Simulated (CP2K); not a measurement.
# B2O2 (diboron dioxide) at PM6

Aim: the vertical ionisation energy of B2O2 (diboron dioxide) at PM6, from 2 runs. 

The results are computed with CP2K 2026.2.

6 further runs of the same task are left out: 1 that didn't finish, 5 set aside as unsound or not needed.

## Step 1: The system as given

B2O2: 4 atoms, total charge 0, spin state singlet. As SMILES, `O=BB=O`. The coordinates come from a GFN2-xTB relaxation.

Bond lengths: O1–B2 1.188 Å, B2–B3 1.619 Å, B3–O4 1.188 Å. Angles: O1–B2–B3 179.4°, B2–B3–O4 179.6°.

## Step 2: A single-point energy at PM6

Contents of job.inp:

```
&GLOBAL
    PROJECT_NAME job
    RUN_TYPE ENERGY
    PRINT_LEVEL MEDIUM
&END GLOBAL
&FORCE_EVAL
    METHOD QUICKSTEP
    &DFT
        &QS
            METHOD PM6
            EPS_DEFAULT 1.0E-10
            &SE
                &COULOMB
                    CUTOFF [angstrom] 50
                    RC_RANGE [angstrom] 0
                &END COULOMB
                &EXCHANGE
                    CUTOFF [angstrom] 50
                    RC_RANGE [angstrom] 0
                &END EXCHANGE
            &END SE
        &END QS
        &POISSON
            PERIODIC NONE
            POISSON_SOLVER ANALYTIC
        &END POISSON
        &SCF
            SCF_GUESS ATOMIC
            EPS_SCF 1.0E-07
            MAX_SCF 100
            &DIAGONALIZATION
                ALGORITHM STANDARD
            &END DIAGONALIZATION
            &MIXING
                METHOD DIRECT_P_MIXING
                ALPHA 0.4
            &END MIXING
        &END SCF
        ! extra output
        &PRINT
            &MOMENTS
                PERIODIC F
                REFERENCE COM
                MAX_MOMENT 1
            &END MOMENTS
            &MO ON
                ENERGIES T
                OCCUPATION_NUMBERS T
                NDIGITS 6
                &EACH
                    QS_SCF 0
                &END EACH
                ADD_LAST NUMERIC
            &END MO
            &HIRSHFELD OFF
            &END HIRSHFELD
        &END PRINT
    &END DFT
    &SUBSYS
        ! vacuum box
        &CELL
            ABC 9.5 8.9 11.6
            PERIODIC NONE
        &END CELL
        &COORD
            O     -0.733460     0.451810     1.802120
            B     -0.300580     0.189000     0.727450
            B      0.295060    -0.182970    -0.731290
            O      0.738970    -0.457840    -1.798280
        &END COORD
        &TOPOLOGY
            &CENTER_COORDINATES
            &END CENTER_COORDINATES
        &END TOPOLOGY
    &END SUBSYS
&END FORCE_EVAL
```

Launch:

```bash
$ OMP_NUM_THREADS=1 cp2k.psmp job.inp > job.out
```

The log of the run:

```text
CP2K| version string:                                       CP2K version 2026.2
[...]
 GLOBAL| Method name                                                        CP2K
[...]
 GLOBAL| Run type                                                         ENERGY
[...]
                             - Atoms:                                          4
[...]
                             - Spherical basis functions:                     16
[...]
 Number of electrons:                                                         18
[...]
     1 P_Mix/Diag. 0.40E+00    0.0     0.64240356       -21.6545725788 -2.17E+01
[...]
    14 DIIS/Diag.  0.72E-07    0.0     0.00000009       -25.5407580633 -1.75E-11
  *** SCF run converged in    14 steps ***
  Core-core repulsion energy [eV]:                            638.84471196981440
  Core Hamiltonian energy [eV]:                             -1153.38965304359181
  Two-electron integral energy [eV]:                         -360.90886114564819
  Electronic energy [eV]:                                   -1333.84408361641567
  Total energy [eV]:                                         -694.99937164660139
  Atomic reference energy [eV]:                               690.26226591764532
  Heat of formation [kcal/mol]:                              -109.24026190244030
[...]
 SE_DIPOLE| Moment [Debye]          0.02144766      -0.02352820       0.01544684
 SE_DIPOLE| Derivative [a.u.]       0.00000000       0.00000000       0.00000000
 ENERGY| Total FORCE_EVAL ( QS ) energy [hartree]            -25.540758063252582
[...]
```

Wall time 0.26 s (1 thread of Arm Neoverse V1, shared host).

## Step 3: The doublet cation, same level

Contents of gas.inp:

```
&GLOBAL
 PROJECT_NAME gas
 RUN_TYPE ENERGY
 PRINT_LEVEL MEDIUM
&END GLOBAL
&FORCE_EVAL
 METHOD QS
 &DFT
  CHARGE 1
  MULTIPLICITY 2
  UNRESTRICTED_KOHN_SHAM T
  &QS
   METHOD PM6
   EPS_DEFAULT 1.0E-10
   &SE
    &COULOMB
     CUTOFF [angstrom] 50
     RC_RANGE [angstrom] 0
    &END COULOMB
    &EXCHANGE
     CUTOFF [angstrom] 50
     RC_RANGE [angstrom] 0
    &END EXCHANGE
   &END SE
  &END QS
  &POISSON
   PERIODIC NONE
   POISSON_SOLVER ANALYTIC
  &END POISSON
  &SCF
   SCF_GUESS ATOMIC
   EPS_SCF 1.0E-07
   MAX_SCF 80
   ADDED_MOS 2
   &DIAGONALIZATION
    ALGORITHM STANDARD
   &END DIAGONALIZATION
   &MIXING
    METHOD DIRECT_P_MIXING
    ALPHA 0.4
   &END MIXING
  &END SCF
  &PRINT
   &MOMENTS
    PERIODIC F
    REFERENCE COM
    MAX_MOMENT 1
   &END MOMENTS
   &MO ON
    ENERGIES T
    OCCUPATION_NUMBERS T
    NDIGITS 6
    &EACH
     QS_SCF 0
    &END EACH
    ADD_LAST NUMERIC
   &END MO
   &HIRSHFELD OFF
   &END HIRSHFELD
  &END PRINT
 &END DFT
 &SUBSYS
  &CELL
   ABC 9.5 8.9 11.6
   PERIODIC NONE
  &END CELL
  &COORD
   O     -0.733460     0.451810     1.802120
   B     -0.300580     0.189000     0.727450
   B      0.295060    -0.182970    -0.731290
   O      0.738970    -0.457840    -1.798280
  &END COORD
  &TOPOLOGY
   &CENTER_COORDINATES
   &END CENTER_COORDINATES
  &END TOPOLOGY
 &END SUBSYS
&END FORCE_EVAL
```

Launch:

```bash
$ OMP_NUM_THREADS=1 cp2k.psmp -i gas.inp > gas.out 2>&1
```

The log of the run:

```text
CP2K| version string:                                       CP2K version 2026.2
[...]
 GLOBAL| Method name                                                        CP2K
[...]
 GLOBAL| Run type                                                         ENERGY
[...]
                             - Atoms:                                          4
[...]
                             - Spherical basis functions:                     16
[...]
 Number of electrons:                                                          9
[...]
     1 P_Mix/Diag. 0.40E+00    0.0     0.33336313       -21.1672203473 -2.12E+01
[...]
    29 DIIS/Diag.  0.62E-07    0.0     0.00000005       -25.0786540328 -1.03E-13
  *** SCF run converged in    29 steps ***
  Core-core repulsion energy [eV]:                            638.84471196981440
  Core Hamiltonian energy [eV]:                             -1107.39516974537355
  Two-electron integral energy [eV]:                         -427.74884743612051
  Electronic energy [eV]:                                   -1321.26959346343392
  Total energy [eV]:                                         -682.42488149361941
  Atomic reference energy [eV]:                               690.26226591764532
  Heat of formation [kcal/mol]:                               180.73439270677952
[...]
 SE_DIPOLE| Moment [Debye]          0.03097228      -0.03390595       0.02181557
 SE_DIPOLE| Derivative [a.u.]       0.00000000       0.00000000       0.00000000
 ENERGY| Total FORCE_EVAL ( QS ) energy [hartree]            -25.078654032848696
[...]
```

Wall time 0.3 s (1 thread of Arm Neoverse V1, shared host).

## Step 4: Results

Level: PM6.

```
                                          quantity            value
                        singlet B2O2: total energy     -25.54076 Eh
                       singlet B2O2: dipole moment           0.04 D
                         singlet B2O2: HOMO energy        -12.69 eV
                   singlet B2O2: heat of formation  -109.2 kcal/mol
                      doublet cation: total energy     -25.07865 Eh
doublet cation: HOMO energy (highest over α and β)        -19.70 eV
 doublet cation: LUMO energy (lowest over α and β)        -12.43 eV
                 doublet cation: heat of formation   180.7 kcal/mol
vertical ionisation energy (to the doublet cation)        12.574 eV
```

What this shows: Removing an electron at fixed nuclei costs 12.57 eV (290 kcal/mol). 
